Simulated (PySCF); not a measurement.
# From one method to the next for BiC, part 3 of 4

PySCF 2.14.0; each run moves one setting of the base script, with the edits that it forces. The steps go on from the part before.

## (5) M06 (UKS)

Variant 3 changes functional: none (Hartree–Fock) → m06; SCF type: UHF → UKS; step after the SCF: mp2 → analyze.

input.py

```python
from pyscf import gto, dft

mol = gto.M(
    atom='Bi 0 0 0; C 0 0 2.061',
    basis='jorge-dzp',
    charge=0,
    spin=1,
    verbose=4,
)
mf = dft.UKS(mol, xc='m06')
mf.kernel()
mf.analyze()
print('orbital energies (hartree):', [e[max(0, n-3):n+3].round(4) for e, n in zip(mf.mo_energy, mol.nelec)])
```

On the command line:

```bash
> OMP_NUM_THREADS=1 python input.py
```

Output:

```text
[... 37 set-up lines left out, the same as in an earlier log ...]
XC functionals = m06
    Y. Zhao and D. G. Truhlar.,  Theor. Chem. Acc. 120, 215 (2008)
    Y. Zhao and D. G. Truhlar.,  Theor. Chem. Acc. 120, 215 (2008)
[... 11 set-up lines left out, the same as in an earlier log ...]
init E= -19787.0285310956
[... the frontier-level lines of each cycle are left out ...]

cycle= 1 E= -20054.7655905534  delta_E= -268  |g|= 1.14  |ddm|= 28.2
cycle= 2 E= -20052.170047119  delta_E=  2.6  |g|= 1.98  |ddm|= 4.33
cycle= 3 E= -20054.5040702139  delta_E= -2.33  |g|= 0.881  |ddm|= 3.44
cycle= 4 E= -20055.0168422056  delta_E= -0.513  |g|= 0.503  |ddm|= 1.67
cycle= 5 E= -20055.1238087683  delta_E= -0.107  |g|= 0.294  |ddm|= 0.439
cycle= 6 E= -20055.1576797584  delta_E= -0.0339  |g|= 0.19  |ddm|= 0.15
cycle= 7 E= -20055.1714313298  delta_E= -0.0138  |g|= 0.116  |ddm|= 0.15
cycle= 8 E= -20055.1819327936  delta_E= -0.0105  |g|= 0.00907  |ddm|= 0.173
cycle= 9 E= -20055.1824282205  delta_E= -0.000495  |g|= 0.00702  |ddm|= 0.0518
cycle= 10 E= -20055.182892166  delta_E= -0.000464  |g|= 0.00693  |ddm|= 0.0574
cycle= 11 E= -20055.1834313394  delta_E= -0.000539  |g|= 0.00519  |ddm|= 0.147
cycle= 12 E= -20055.1834500533  delta_E= -1.87e-05  |g|= 0.0009  |ddm|= 0.00878
cycle= 13 E= -20055.1834514989  delta_E= -1.45e-06  |g|= 9.21e-05  |ddm|= 0.0067
cycle= 14 E= -20055.1834515155  delta_E= -1.66e-08  |g|= 3.55e-05  |ddm|= 0.00087
cycle= 15 E= -20055.1834515205  delta_E= -5.03e-09  |g|= 1.47e-05  |ddm|= 0.000515
cycle= 16 E= -20055.1834515211  delta_E= -5.75e-10  |g|= 2.55e-06  |ddm|= 0.000151
Extra cycle  E= -20055.183451521  delta_E= 4.37e-11  |g|= 2.22e-06  |ddm|= 1.21e-05
converged SCF energy = -20055.183451521  <S^2> = 1.134771  2S+1 = 2.3535258
**** SCF Summaries ****
Total Energy =                      -20055.183451521017560
Nuclear Repulsion Energy =             127.865235826375539
One-electron Energy =               -27824.076038011437049
Two-electron Energy =                 7641.027350664042388
Two-electron Coulomb Energy =         8010.060793157081207
DFT Exchange-Correlation Energy =     -369.033442493039047
**** MO energy ****
                             alpha | beta                alpha | beta
MO #1   energy= -2990.92500259863  | -2990.92527340081  occ= 1 | 1
MO #2   energy= -492.817860472143  | -492.817860248958  occ= 1 | 1
MO #3   energy= -492.817411227732  | -492.817860248957  occ= 1 | 1
MO #4   energy= -492.817411227731  | -492.817572967102  occ= 1 | 1
MO #5   energy= -488.447876636995  | -488.447950915502  occ= 1 | 1
MO #6   energy= -115.053018983799  | -115.052783379523  occ= 1 | 1
MO #7   energy= -115.051636975035  | -115.052079336404  occ= 1 | 1
MO #8   energy= -115.051636975034  | -115.052079336403  occ= 1 | 1
MO #9   energy= -114.650106297218  | -114.65017566724   occ= 1 | 1
MO #10  energy= -99.0647550918898  | -99.0646905076463  occ= 1 | 1
MO #11  energy= -99.0646482233581  | -99.064686463705   occ= 1 | 1
MO #12  energy= -99.0646482233579  | -99.0646864637047  occ= 1 | 1
MO #13  energy= -99.0643052690184  | -99.0646381710476  occ= 1 | 1
MO #14  energy= -99.0643052596299  | -99.0646381663109  occ= 1 | 1
MO #15  energy= -25.9880118861892  | -25.9882605254224  occ= 1 | 1
MO #16  energy= -24.6023502614012  | -24.6020082812657  occ= 1 | 1
MO #17  energy= -24.6011937466163  | -24.6018522147806  occ= 1 | 1
MO #18  energy= -24.601193746616   | -24.6018522147805  occ= 1 | 1
MO #19  energy= -16.4805270123238  | -16.4804785009475  occ= 1 | 1
MO #20  energy= -16.4797935551601  | -16.4798586608128  occ= 1 | 1
MO #21  energy= -16.4797935551597  | -16.4798586608125  occ= 1 | 1
MO #22  energy= -16.4791449771143  | -16.4795698307997  occ= 1 | 1
MO #23  energy= -16.4791443815062  | -16.4795692334549  occ= 1 | 1
MO #24  energy= -10.3373122898034  | -10.3135024542424  occ= 1 | 1
MO #25  energy= -7.28058102701164  | -7.28051942007561  occ= 1 | 1
MO #26  energy= -7.2804582244019   | -7.28045547728798  occ= 1 | 1
MO #27  energy= -7.28045822440186  | -7.28045547728796  occ= 1 | 1
MO #28  energy= -7.2801307414369   | -7.28031667704871  occ= 1 | 1
MO #29  energy= -7.28012832511611  | -7.28031426677965  occ= 1 | 1
MO #30  energy= -7.2796624478157   | -7.28019519382202  occ= 1 | 1
MO #31  energy= -7.2796624478156   | -7.28019519382176  occ= 1 | 1
MO #32  energy= -4.55242616792685  | -4.55330762100922  occ= 1 | 1
MO #33  energy= -3.70703652058215  | -3.70580148344819  occ= 1 | 1
MO #34  energy= -3.70375921668448  | -3.70579686138829  occ= 1 | 1
MO #35  energy= -3.70375921668429  | -3.70579686138815  occ= 1 | 1
MO #36  energy= -1.21742760802229  | -1.21668017277022  occ= 1 | 1
MO #37  energy= -1.20982656079413  | -1.21030770578301  occ= 1 | 1
MO #38  energy= -1.20982656079384  | -1.21030770578283  occ= 1 | 1
MO #39  energy= -1.20658473661968  | -1.20898738527106  occ= 1 | 1
MO #40  energy= -1.20658008032202  | -1.20898262547795  occ= 1 | 1
MO #41  energy= -0.644924418947596 | -0.575583569072762 occ= 1 | 1
MO #42  energy= -0.39597478830606  | -0.359508078619774 occ= 1 | 1
MO #43  energy= -0.287797836986393 | -0.239704284180372 occ= 1 | 1
MO #44  energy= -0.274321800535252 | -0.239704284180182 occ= 1 | 1
MO #45  energy= -0.274321800534927 | -0.143959203976257 occ= 1 | 0
MO #46  energy= -0.104442724990072 | -0.0613021533830505 occ= 0 | 0
MO #47  energy= -0.104442724989704 | -0.0613021533830352 occ= 0 | 0
MO #48  energy= 0.019471323067466  | 0.0384906612727771 occ= 0 | 0
MO #49  energy= 0.246296753311532  | 0.234712110792307  occ= 0 | 0
MO #50  energy= 0.246296753311565  | 0.234712110792427  occ= 0 | 0
MO #51  energy= 0.261931189157252  | 0.266617951672772  occ= 0 | 0
MO #52  energy= 0.301681191260018  | 0.316472320680277  occ= 0 | 0
MO #53  energy= 0.350980066669823  | 0.410260979057602  occ= 0 | 0
MO #54  energy= 0.371124617196659  | 0.410260979057982  occ= 0 | 0
MO #55  energy= 0.371124617197103  | 0.422852514241149  occ= 0 | 0
MO #56  energy= 0.737799372067172  | 0.766354633643346  occ= 0 | 0
MO #57  energy= 1.15813951298358   | 1.23334580685309   occ= 0 | 0
MO #58  energy= 1.15813951298371   | 1.23334580685327   occ= 0 | 0
MO #59  energy= 1.26072423611267   | 1.30809243596872   occ= 0 | 0
MO #60  energy= 1.26164109178159   | 1.33523148349345   occ= 0 | 0
MO #61  energy= 1.26166564694591   | 1.33527282960562   occ= 0 | 0
MO #62  energy= 1.50407178140513   | 1.49661921736131   occ= 0 | 0
MO #63  energy= 1.50408650711729   | 1.4966192173614    occ= 0 | 0
MO #64  energy= 1.50489332929093   | 1.50103091955737   occ= 0 | 0
MO #65  energy= 1.50489332929111   | 1.501050621966     occ= 0 | 0
MO #66  energy= 1.53419033016882   | 1.53986807627671   occ= 0 | 0
MO #67  energy= 1.53419033016887   | 1.53986807627689   occ= 0 | 0
MO #68  energy= 1.57593629488142   | 1.58730549588437   occ= 0 | 0
MO #69  energy= 1.76941788844871   | 1.75167564359781   occ= 0 | 0
MO #70  energy= 1.76942044782337   | 1.75167741598155   occ= 0 | 0
MO #71  energy= 1.88590676891734   | 1.89264872334187   occ= 0 | 0
MO #72  energy= 1.88590676891772   | 1.89264872334206   occ= 0 | 0
MO #73  energy= 2.30240874894696   | 2.3220863828891    occ= 0 | 0
MO #74  energy= 18.3407412848517   | 18.3534281638787   occ= 0 | 0
MO #75  energy= 29.3485047839361   | 29.3473311735147   occ= 0 | 0
MO #76  energy= 136.123672463822   | 136.122506904544   occ= 0 | 0
MO #77  energy= 136.123672463823   | 136.122506904545   occ= 0 | 0
MO #78  energy= 136.216949312263   | 136.217653822105   occ= 0 | 0

To work with the spin densities directly, `use mulliken_meta_spin()` only printing them here.

 ** Mulliken spin pop alpha/beta on meta-lowdin orthogonal AOs **
 ** Mulliken Spin Density (per AO)  **
spin_pop of  0 Bi 1s       -0.00000
spin_pop of  0 Bi 2s       -0.00000
spin_pop of  0 Bi 3s       -0.00001
spin_pop of  0 Bi 4s       -0.00005
spin_pop of  0 Bi 5s       -0.00020
spin_pop of  0 Bi 6s       -0.01322
spin_pop of  0 Bi 7s        0.00621
spin_pop of  0 Bi 8s        0.00042
spin_pop of  0 Bi 2px      -0.00000
spin_pop of  0 Bi 2py      -0.00000
spin_pop of  0 Bi 2pz       0.00000
spin_pop of  0 Bi 3px      -0.00001
spin_pop of  0 Bi 3py      -0.00001
spin_pop of  0 Bi 3pz       0.00000
spin_pop of  0 Bi 4px      -0.00004
spin_pop of  0 Bi 4py      -0.00004
spin_pop of  0 Bi 4pz       0.00003
spin_pop of  0 Bi 5px      -0.00007
spin_pop of  0 Bi 5py      -0.00007
spin_pop of  0 Bi 5pz       0.00014
spin_pop of  0 Bi 6px      -0.43385
spin_pop of  0 Bi 6py      -0.43385
spin_pop of  0 Bi 6pz       0.17553
spin_pop of  0 Bi 7px       0.00008
spin_pop of  0 Bi 7py       0.00008
spin_pop of  0 Bi 7pz       0.00508
spin_pop of  0 Bi 8px      -0.00020
spin_pop of  0 Bi 8py      -0.00020
spin_pop of  0 Bi 8pz       0.00007
spin_pop of  0 Bi 3dxy      0.00000
spin_pop of  0 Bi 3dyz      0.00000
spin_pop of  0 Bi 3dz^2     0.00000
spin_pop of  0 Bi 3dxz      0.00000
spin_pop of  0 Bi 3dx2-y2    0.00000
spin_pop of  0 Bi 4dxy      0.00000
spin_pop of  0 Bi 4dyz      0.00000
spin_pop of  0 Bi 4dz^2     0.00000
spin_pop of  0 Bi 4dxz      0.00000
spin_pop of  0 Bi 4dx2-y2    0.00000
spin_pop of  0 Bi 5dxy     -0.00001
spin_pop of  0 Bi 5dyz      0.00017
spin_pop of  0 Bi 5dz^2     0.00006
spin_pop of  0 Bi 5dxz      0.00017
spin_pop of  0 Bi 5dx2-y2   -0.00001
spin_pop of  0 Bi 6dxy      0.00001
spin_pop of  0 Bi 6dyz      0.00017
spin_pop of  0 Bi 6dz^2    -0.00004
spin_pop of  0 Bi 6dxz      0.00017
spin_pop of  0 Bi 6dx2-y2    0.00001
spin_pop of  0 Bi 4f-3     -0.00000
spin_pop of  0 Bi 4f-2     -0.00000
spin_pop of  0 Bi 4f-1      0.00000
spin_pop of  0 Bi 4f+0      0.00000
spin_pop of  0 Bi 4f+1      0.00000
spin_pop of  0 Bi 4f+2     -0.00000
spin_pop of  0 Bi 4f+3     -0.00000
spin_pop of  0 Bi 5f-3      0.00000
spin_pop of  0 Bi 5f-2      0.00000
spin_pop of  0 Bi 5f-1      0.00012
spin_pop of  0 Bi 5f+0      0.00010
spin_pop of  0 Bi 5f+1      0.00012
spin_pop of  0 Bi 5f+2      0.00000
spin_pop of  0 Bi 5f+3      0.00000
spin_pop of  1 C 1s       -0.00003
spin_pop of  1 C 2s        0.16289
spin_pop of  1 C 3s        0.00162
spin_pop of  1 C 4s        0.00008
spin_pop of  1 C 2px       0.43323
spin_pop of  1 C 2py       0.43323
spin_pop of  1 C 2pz       0.66112
spin_pop of  1 C 3px       0.00035
spin_pop of  1 C 3py       0.00035
spin_pop of  1 C 3pz      -0.00084
spin_pop of  1 C 3dxy      0.00000
spin_pop of  1 C 3dyz      0.00005
spin_pop of  1 C 3dz^2     0.00099
spin_pop of  1 C 3dxz      0.00005
spin_pop of  1 C 3dx2-y2    0.00000
 ** Mulliken Spin Density (per atom)  **
spin density of  0 Bi =     -0.69311
spin density of  1 C =      1.69311
 ** Mulliken pop alpha/beta on meta-lowdin orthogonal AOs **
 ** Mulliken pop       alpha | beta **
pop of  0 Bi 1s        0.99952 | 0.99952
pop of  0 Bi 2s        0.99475 | 0.99475
pop of  0 Bi 3s        0.98385 | 0.98386
pop of  0 Bi 4s        0.96569 | 0.96574
pop of  0 Bi 5s        0.95560 | 0.95580
pop of  0 Bi 6s        0.84513 | 0.85835
pop of  0 Bi 7s        0.07950 | 0.07328
pop of  0 Bi 8s        0.05980 | 0.05938
pop of  0 Bi 2px       0.99750 | 0.99750
pop of  0 Bi 2py       0.99750 | 0.99750
pop of  0 Bi 2pz       0.99750 | 0.99750
pop of  0 Bi 3px       0.99669 | 0.99670
pop of  0 Bi 3py       0.99669 | 0.99670
pop of  0 Bi 3pz       0.99668 | 0.99668
pop of  0 Bi 4px       0.99558 | 0.99561
pop of  0 Bi 4py       0.99558 | 0.99561
pop of  0 Bi 4pz       0.99560 | 0.99556
pop of  0 Bi 5px       0.99708 | 0.99715
pop of  0 Bi 5py       0.99708 | 0.99715
pop of  0 Bi 5pz       0.99720 | 0.99706
pop of  0 Bi 6px       0.32511 | 0.75897
pop of  0 Bi 6py       0.32511 | 0.75897
pop of  0 Bi 6pz       0.46609 | 0.29056
pop of  0 Bi 7px       0.00071 | 0.00064
pop of  0 Bi 7py       0.00071 | 0.00064
pop of  0 Bi 7pz       0.00808 | 0.00300
pop of  0 Bi 8px       0.01287 | 0.01307
pop of  0 Bi 8py       0.01287 | 0.01307
pop of  0 Bi 8pz       0.01288 | 0.01281
pop of  0 Bi 3dxy      1.00000 | 1.00000
pop of  0 Bi 3dyz      1.00000 | 1.00000
pop of  0 Bi 3dz^2     1.00000 | 1.00000
pop of  0 Bi 3dxz      1.00000 | 1.00000
pop of  0 Bi 3dx2-y2    1.00000 | 1.00000
pop of  0 Bi 4dxy      0.99982 | 0.99981
pop of  0 Bi 4dyz      0.99981 | 0.99981
pop of  0 Bi 4dz^2     0.99979 | 0.99979
pop of  0 Bi 4dxz      0.99981 | 0.99981
pop of  0 Bi 4dx2-y2    0.99982 | 0.99981
pop of  0 Bi 5dxy      0.99998 | 0.99999
pop of  0 Bi 5dyz      0.99965 | 0.99948
pop of  0 Bi 5dz^2     0.99832 | 0.99826
pop of  0 Bi 5dxz      0.99965 | 0.99948
pop of  0 Bi 5dx2-y2    0.99998 | 0.99999
pop of  0 Bi 6dxy      0.00020 | 0.00019
pop of  0 Bi 6dyz      0.00052 | 0.00035
pop of  0 Bi 6dz^2     0.00074 | 0.00078
pop of  0 Bi 6dxz      0.00052 | 0.00035
pop of  0 Bi 6dx2-y2    0.00020 | 0.00019
pop of  0 Bi 4f-3      0.99935 | 0.99935
pop of  0 Bi 4f-2      0.99935 | 0.99935
pop of  0 Bi 4f-1      0.99935 | 0.99935
pop of  0 Bi 4f+0      0.99935 | 0.99935
pop of  0 Bi 4f+1      0.99935 | 0.99935
pop of  0 Bi 4f+2      0.99935 | 0.99935
pop of  0 Bi 4f+3      0.99935 | 0.99935
pop of  0 Bi 5f-3      0.00065 | 0.00065
pop of  0 Bi 5f-2      0.00065 | 0.00065
pop of  0 Bi 5f-1      0.00085 | 0.00074
pop of  0 Bi 5f+0      0.00102 | 0.00091
pop of  0 Bi 5f+1      0.00085 | 0.00074
pop of  0 Bi 5f+2      0.00065 | 0.00065
pop of  0 Bi 5f+3      0.00065 | 0.00065
pop of  1 C 1s        0.99994 | 0.99997
pop of  1 C 2s        0.88982 | 0.72693
pop of  1 C 3s        0.00258 | 0.00096
pop of  1 C 4s        0.00015 | 0.00007
pop of  1 C 2px       0.67194 | 0.23870
pop of  1 C 2py       0.67194 | 0.23870
pop of  1 C 2pz       0.74844 | 0.08732
pop of  1 C 3px       0.00157 | 0.00123
pop of  1 C 3py       0.00157 | 0.00123
pop of  1 C 3pz       0.00027 | 0.00110
pop of  1 C 3dxy      0.00000 | 0.00000
pop of  1 C 3dyz      0.00075 | 0.00070
pop of  1 C 3dz^2     0.00171 | 0.00072
pop of  1 C 3dxz      0.00075 | 0.00070
pop of  1 C 3dx2-y2    0.00000 | 0.00000
In total            45.00000 | 44.00000
 ** Mulliken atomic charges   ( Nelec_alpha | Nelec_beta ) **
charge of  0Bi =      0.28978  (    41.00855     41.70167 )
charge of  1C =     -0.28978  (     3.99145      2.29833 )
Dipole moment(X, Y, Z, Debye): -0.00000,  0.00000, -1.75917
orbital energies (hartree): [array([-0.2878, -0.2743, -0.2743, -0.1044, -0.1044,  0.0195]), array([-0.3595, -0.2397, -0.2397, -0.144 , -0.0613, -0.0613])]
```

Wall time 25 s (1 thread of Arm Neoverse N1, shared host); peak memory 0.3 GiB.

This run: E(SCF) = -20055.183452 Eh, ⟨S²⟩ = 1.135, μ = 1.76 D.

⟨S²⟩ = 1.13 against 0.75 for a pure state: the determinant is spin-contaminated.

(Continued in part 4 of 4.)
